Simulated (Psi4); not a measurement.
**AlCl2F (SMILES [F][Al]([Cl])[Cl]) at r2SCAN/def2-SVPD**

What is the vertical singlet–triplet gap of AlCl2F at r2SCAN/def2-SVPD? 

Program for the calculation: Psi4 1.11.

### 1 The molecule

The species is AlCl2F (4 atoms), meant as a singlet with charge 0. As SMILES, `[F][Al]([Cl])[Cl]`. Geometry: relaxed at PBE0-D4/def2-TZVP.

Bond lengths: F1–Al2 1.633 Å, Al2–Cl3 2.065 Å, Al2–Cl4 2.065 Å. Angles: F1–Al2–Cl3 119.2°, F1–Al2–Cl4 119.2°, Cl3–Al2–Cl4 121.5°.

### 2 Energy and gradient at r2SCAN/def2-SVPD

Input file alcl2f.json:

```json
{
 "schema_name": "qcschema_input",
 "schema_version": 1,
 "molecule": {
  "schema_name": "qcschema_molecule",
  "schema_version": 2,
  "symbols": ["F", "Al", "Cl", "Cl"],
  "geometry": [0.16519986, 0.73362948, 3.17918075, 0.00907069, 0.0406858, 0.17687837, 2.31121064, -2.76597323, -1.2537388, -2.48550008, 1.99163905, -2.10233921],
  "molecular_charge": 0,
  "molecular_multiplicity": 1,
  "fix_symmetry": "c1",
  "fix_com": true,
  "fix_orientation": true
 },
 "driver": "gradient",
 "model": {
  "method": "r2scan",
  "basis": "def2-SVPD"
 },
 "keywords": {
  "reference": "rks",
  "puream": true,
  "e_convergence": 1e-09,
  "d_convergence": 1e-08,
  "scf_type": "pk",
  "dft_radial_points": 99,
  "dft_spherical_points": 590,
  "scf_properties": ["MULLIKEN_CHARGES", "DIPOLE", "MAYER_INDICES"]
 }
}
```

Started as:

```
$ psi4 --qcschema alcl2f.json -n 1 --memory 2200MB
```

stdout:

```text
Psi4 1.11 release

gradient() will perform analytic gradient computation.

   => Loading Basis Set <=

    Name: DEF2-SVPD
    Role: ORBITAL
    Keyword: BASIS

         ---------------------------------------------------------
                                   SCF
                              RKS Reference
                        1 Threads,   2098 MiB Core
         ---------------------------------------------------------

  ==> Geometry <==

    Molecular point group: c1
    Full point group: C1

    Geometry (in Bohr), charge = 0, multiplicity = 1:

       Center              X                  Y                   Z               Mass
    ------------   -----------------  -----------------  -----------------  -----------------
         F            0.165199860000     0.733629480000     3.179180750000    18.998403162730
         AL           0.009070690000     0.040685800000     0.176878370000    26.981538530000
         CL           2.311210640000    -2.765973230000    -1.253738800000    34.968852682000
         CL          -2.485500080000     1.991639050000    -2.102339210000    34.968852682000

  Running in c1 symmetry.

  Rotational constants: A =      0.14626  B =      0.07426  C =      0.04925 [cm^-1]
  Rotational constants: A =   4384.68124  B =   2226.32200  C =   1476.58562 [MHz]
  Nuclear repulsion =  244.295361815582481

  Charge       = 0
  Multiplicity = 1
  Electrons    = 56
  Nalpha       = 28
  Nbeta        = 28

  ==> Algorithm <==

  SCF Algorithm Type is PK.
  DIIS enabled.
  MOM disabled.
  Fractional occupation disabled.
  Guess Type is SAD.
  Energy threshold   = 1.00e-09
  Density threshold  = 1.00e-08
  Integral threshold = 1.00e-12

  ==> Primary Basis <==

  Basis Set: DEF2-SVPD
    Blend: DEF2-SVPD
    Number of shells: 41
    Number of basis functions: 101
    Number of Cartesian functions: 109
    Spherical Harmonics?: true
    Max angular momentum: 2

  ==> DFT Potential <==

   => LibXC <=

    Version 7.1.2

   => Composite Functional: R2SCAN <=

    r2SCAN Meta-GGA XC Functional  (0.1021/acs.jpclett.0c02405)

    Deriv               =              1
    GGA                 =           TRUE
    Meta                =           TRUE

    Exchange Hybrid     =          FALSE
    MP2 Hybrid          =          FALSE

   => Exchange Functionals <=

    1.0000   XC_MGGA_X_R2SCAN

   => Correlation Functionals <=

    1.0000   XC_MGGA_C_R2SCAN

   => LibXC Density Thresholds  <==

    XC_MGGA_C_R2SCAN:  1.00E-15
    XC_MGGA_X_R2SCAN:  1.00E-11

   => Molecular Quadrature <=

    Radial Scheme          =       TREUTLER
    Pruning Scheme         =           NONE
    Nuclear Scheme         =       TREUTLER

    Blocking Scheme        =         OCTREE
    BS radius alpha        =              1
    Pruning alpha          =              1
    Radial Points          =             99
    Spherical Points       =            590
    Total Points           =         225062
    Total Blocks           =           1781
    Max Points             =            256
    Max Functions          =             98
    Weights Tolerance      =       1.00E-15

  ==> Integral Setup <==

  Using in-core PK algorithm.
   Calculation information:
      Number of atoms:                   4
      Number of AO shells:              41
      Number of primitives:             77
      Number of atomic orbitals:       109
      Number of basis functions:       101

      Integral cutoff                 1.00e-12
      Number of threads:                 1

  Performing in-core PK
  Using 26537952 doubles for integral storage.
  We computed 327596 shell quartets total.
  Whereas there are 371091 unique shell quartets.

  ==> DiskJK: Disk-Based J/K Matrices <==

    J tasked:                  Yes
    K tasked:                   No
    wK tasked:                  No
    Memory [MiB]:              793
    Schwarz Cutoff:          1E-12

  Cached 50.0% of DFT collocation blocks in 0.648 [GiB].

  Minimum eigenvalue in the overlap matrix is 1.2496376503E-03.
  Reciprocal condition number of the overlap matrix is 1.9918160289E-04.
    Using symmetric orthogonalization.

  ==> Pre-Iterations <==

  SCF Guess: Superposition of Atomic Densities via on-the-fly atomic UHF (no occupation information).

   -------------------------
    Irrep   Nso     Nmo
   -------------------------
     A        101     101
   -------------------------
    Total     101     101
   -------------------------

  ==> Iterations <==

                        Total Energy        Delta E     RMS |[F,P]|

   @RKS iter SAD: -1262.02378832967906   -1.26202e+03   0.00000e+00
   @RKS iter   1: -1262.21694423599638   -1.93156e-01   5.73411e-03 DIIS/ADIIS
   @RKS iter   2: -1261.94905943818867    2.67885e-01   1.05707e-02 DIIS/ADIIS
   @RKS iter   3: -1262.33489402027203   -3.85835e-01   1.48888e-03 DIIS/ADIIS
   @RKS iter   4: -1262.34525912983031   -1.03651e-02   2.20798e-04 DIIS/ADIIS
   @RKS iter   5: -1262.34543162136174   -1.72492e-04   1.01865e-04 DIIS/ADIIS
   @RKS iter   6: -1262.34549399056073   -6.23692e-05   2.21111e-05 DIIS
   @RKS iter   7: -1262.34549654249531   -2.55193e-06   3.35291e-06 DIIS
   @RKS iter   8: -1262.34549658841433   -4.59190e-08   8.07432e-07 DIIS
   @RKS iter   9: -1262.34549659250661   -4.09227e-09   9.40156e-08 DIIS
   @RKS iter  10: -1262.34549659254890   -4.22915e-11   1.01494e-08 DIIS
   @RKS iter  11: -1262.34549659255026   -1.36424e-12   9.20623e-10 DIIS
  Energy and wave function converged.

  ==> Post-Iterations <==

   Electrons on quadrature grid:
      Ntotal   =   56.0000025395 ; deviation = 2.539e-06

    Orbital Energies [Eh]
    ---------------------

    Doubly Occupied:

       1A   -101.195538     2A   -101.195527     3A    -55.858121
       4A    -24.497930     5A     -9.394525     6A     -9.394523
       7A     -7.141809     8A     -7.141803     9A     -7.137570
      10A     -7.137568    11A     -7.136666    12A     -7.136654
      13A     -4.165244    14A     -2.709405    15A     -2.703747
      16A     -2.703316    17A     -1.118017    18A     -0.807715
      19A     -0.797417    20A     -0.459920    21A     -0.411064
      22A     -0.407447    23A     -0.402182    24A     -0.373844
      25A     -0.343805    26A     -0.339349    27A     -0.331443
      28A     -0.319458

    Virtual:

      29A     -0.068559    30A     -0.048062    31A      0.039270
      32A      0.047262    33A      0.059924    34A      0.082224
      35A      0.087110    36A      0.088152    37A      0.101674
      38A      0.101752    39A      0.112734    40A      0.119564
      41A      0.129537    42A      0.131562    43A      0.152935
      44A      0.169526    45A      0.177927    46A      0.193308
      47A      0.231151    48A      0.235027    49A      0.238780
      50A      0.248210    51A      0.263864    52A      0.275388
      53A      0.290366    54A      0.292335    55A      0.298845
      56A      0.317765    57A      0.339651    58A      0.356068
      59A      0.362787    60A      0.367305    61A      0.400974
      62A      0.445934    63A      0.531320    64A      0.543625
      65A      0.548645    66A      0.550496    67A      0.592831
      68A      0.646688    69A      0.711695    70A      0.727353
      71A      0.758763    72A      0.808597    73A      0.836782
      74A      0.861889    75A      0.883896    76A      0.919403
      77A      0.953130    78A      0.961674    79A      0.969154
      80A      0.980216    81A      0.981439    82A      1.001534
      83A      1.011724    84A      1.039679    85A      1.058670
      86A      1.069278    87A      1.096891    88A      1.134696
      89A      1.229860    90A      1.230625    91A      1.419802
      92A      1.461328    93A      1.501804    94A      1.582205
      95A      1.855108    96A      2.204360    97A      3.317197
      98A      3.326447    99A      3.340295   100A      3.368079
     101A      3.499701

    Final Occupation by Irrep:
              A
    DOCC [    28 ]
    NA   [    28 ]
    NB   [    28 ]

  @RKS Final Energy: -1262.34549659255026

   => Energetics <=

    Nuclear Repulsion Energy =            244.2953618155824813
    One-Electron Energy =               -2233.3865658767781497
    Two-Electron Energy =                 812.3391893634125154
    DFT Exchange-Correlation Energy =     -85.5934818947671658
    Empirical Dispersion Energy =           0.0000000000000000
    VV10 Nonlocal Energy =                  0.0000000000000000
    Total Energy =                      -1262.3454965925502620

Computation Completed

Properties will be evaluated at   0.000000,   0.000000,   0.000000 [a0]

Properties computed using the SCF density matrix

 Multipole Moments:

 ------------------------------------------------------------------------------------
     Multipole            Electronic (a.u.)      Nuclear  (a.u.)        Total (a.u.)
 ------------------------------------------------------------------------------------

 L = 1.  Multiply by 2.5417464519 to convert [e a0] to [Debye]
 Dipole X            :          1.3492056           -1.3582028           -0.0089971
 Dipole Y            :          5.9926527           -6.0321003           -0.0394476
 Dipole Z            :         25.9711273          -26.1412806           -0.1701533
 Magnitude           :                                                    0.1748977

 ------------------------------------------------------------------------------------
  Mulliken Charges: (a.u.)
   Center  Symbol    Alpha    Beta     Spin     Total
       1     F     4.81616  4.81616  0.00000 -0.63232
       2    AL     5.57183  5.57183  0.00000  1.85635
       3    CL     8.80601  8.80601  0.00000 -0.61201
       4    CL     8.80601  8.80601  0.00000 -0.61201

   Total alpha = 28.00000, Total beta = 28.00000, Total charge =  0.00000

  Mayer Bond Indices:

  Irrep: 1 Size: 4 x 4

                 1                   2                   3                   4

    1     0.00000000000000     0.60151891945811     0.05070105888310     0.05069984401164
    2     0.60151891945811     0.00000000000000     0.71816357613988     0.71816007649871
    3     0.05070105888310     0.71816357613988     0.00000000000000     0.11855161342496
    4     0.05069984401164     0.71816007649871     0.11855161342496     0.00000000000000

  Atomic Valences:

 #  #
 Irrep: 1
      1:    0.702919822352858
      2:    2.037842572096696
      3:    0.887416248447937
      4:    0.887411533935309

	total time  =         14 seconds =       0.23 minutes

         ------------------------------------------------------------
                                   SCF GRAD
         ------------------------------------------------------------

  ==> Geometry <==

    Molecular point group: c1
    Full point group: C1

    Geometry (in Bohr), charge = 0, multiplicity = 1:

       Center              X                  Y                   Z               Mass
    ------------   -----------------  -----------------  -----------------  -----------------
         F            0.165199860000     0.733629480000     3.179180750000    18.998403162730
         AL           0.009070690000     0.040685800000     0.176878370000    26.981538530000
         CL           2.311210640000    -2.765973230000    -1.253738800000    34.968852682000
         CL          -2.485500080000     1.991639050000    -2.102339210000    34.968852682000

  Nuclear repulsion =  244.295361815582481

  ==> Basis Set <==

  Basis Set: DEF2-SVPD
    Blend: DEF2-SVPD
    Number of shells: 41
    Number of basis functions: 101
    Number of Cartesian functions: 109
    Spherical Harmonics?: true
    Max angular momentum: 2

  ==> DirectJKGrad: Integral-Direct SCF Gradients <==

    Gradient:                    1
    J tasked:                  Yes
    K tasked:                   No
    wK tasked:                  No
    Integrals threads:           1
    Schwarz Cutoff:          1E-12

  ==> DFT Potential <==

   => LibXC <=

    Version 7.1.2

   => Composite Functional: R2SCAN <=

    r2SCAN Meta-GGA XC Functional  (0.1021/acs.jpclett.0c02405)

    Deriv               =              1
    GGA                 =           TRUE
    Meta                =           TRUE

    Exchange Hybrid     =          FALSE
    MP2 Hybrid          =          FALSE

   => Exchange Functionals <=

    1.0000   XC_MGGA_X_R2SCAN

   => Correlation Functionals <=

    1.0000   XC_MGGA_C_R2SCAN

   => LibXC Density Thresholds  <==

    XC_MGGA_C_R2SCAN:  1.00E-15
    XC_MGGA_X_R2SCAN:  1.00E-11

   => Molecular Quadrature <=

    Radial Scheme          =       TREUTLER
    Pruning Scheme         =           NONE
    Nuclear Scheme         =       TREUTLER

    Blocking Scheme        =         OCTREE
    BS radius alpha        =              1
    Pruning alpha          =              1
    Radial Points          =             99
    Spherical Points       =            590
    Total Points           =         225062
    Total Blocks           =           1781
    Max Points             =            256
    Max Functions          =             98
    Weights Tolerance      =       1.00E-15

  -Total Gradient:
     Atom            X                  Y                   Z
    ------   -----------------  -----------------  -----------------
       1       -0.000903042866    -0.004015793021    -0.017411135631
       2        0.000539891459     0.002408071449     0.010464880053
       3       -0.003758455008     0.004604870164     0.002400339787
       4        0.004082305104    -0.003172197260     0.003786706058

	total time  =          4 seconds =       0.07 minutes

    Psi4 run time: 0:00:17.58
```

The result, in JSON:

```text
{
 "driver": "gradient",
 "model": {
  "method": "r2scan",
  "basis": "def2-SVPD"
 },
 "success": true,
 "return_result": [-0.0009030428659398092, -0.004015793021413798, -0.017411135631233976, 0.0005398914593167702, 0.0024080714488344656, 0.010464880053465117, -0.0037584550078110235, 0.004604870163840619, 0.0024003397867461557, 0.004082305104177036, -0.0031721972603710596, 0.0037867060582795625],
 "properties": {
  "calcinfo_nbasis": 101,
  "calcinfo_nmo": 101,
  "calcinfo_nalpha": 28,
  "calcinfo_nbeta": 28,
  "calcinfo_natom": 4,
  "nuclear_repulsion_energy": 244.29536181558248,
  "return_energy": -1262.3454965925503,
  "return_gradient": [-0.0009030428659398092, -0.004015793021413798, -0.017411135631233976, 0.0005398914593167702, 0.0024080714488344656, 0.010464880053465117, -0.0037584550078110235, 0.004604870163840619, 0.0024003397867461557, 0.004082305104177036, -0.0031721972603710596, 0.0037867060582795625],
  "scf_one_electron_energy": -2233.386565876778,
  "scf_two_electron_energy": 812.3391893634125,
  "scf_xc_energy": -85.59348189476717,
  "scf_dipole_moment": [-0.008997135568230563, -0.03944763692365161, -0.17015326333538638],
  "scf_total_energy": -1262.3454965925503,
  "scf_total_gradient": [-0.0009030428659398092, -0.004015793021413798, -0.017411135631233976, 0.0005398914593167702, 0.0024080714488344656, 0.010464880053465117, -0.0037584550078110235, 0.004604870163840619, 0.0024003397867461557, 0.004082305104177036, -0.0031721972603710596, 0.0037867060582795625],
  "scf_iterations": 11
 }
}
```

Wall time 19 s (1 thread of Intel Xeon 6975P-C (Granite Rapids), shared host); peak memory 1.1 GiB.

(Part 1 of 2 ends here.)
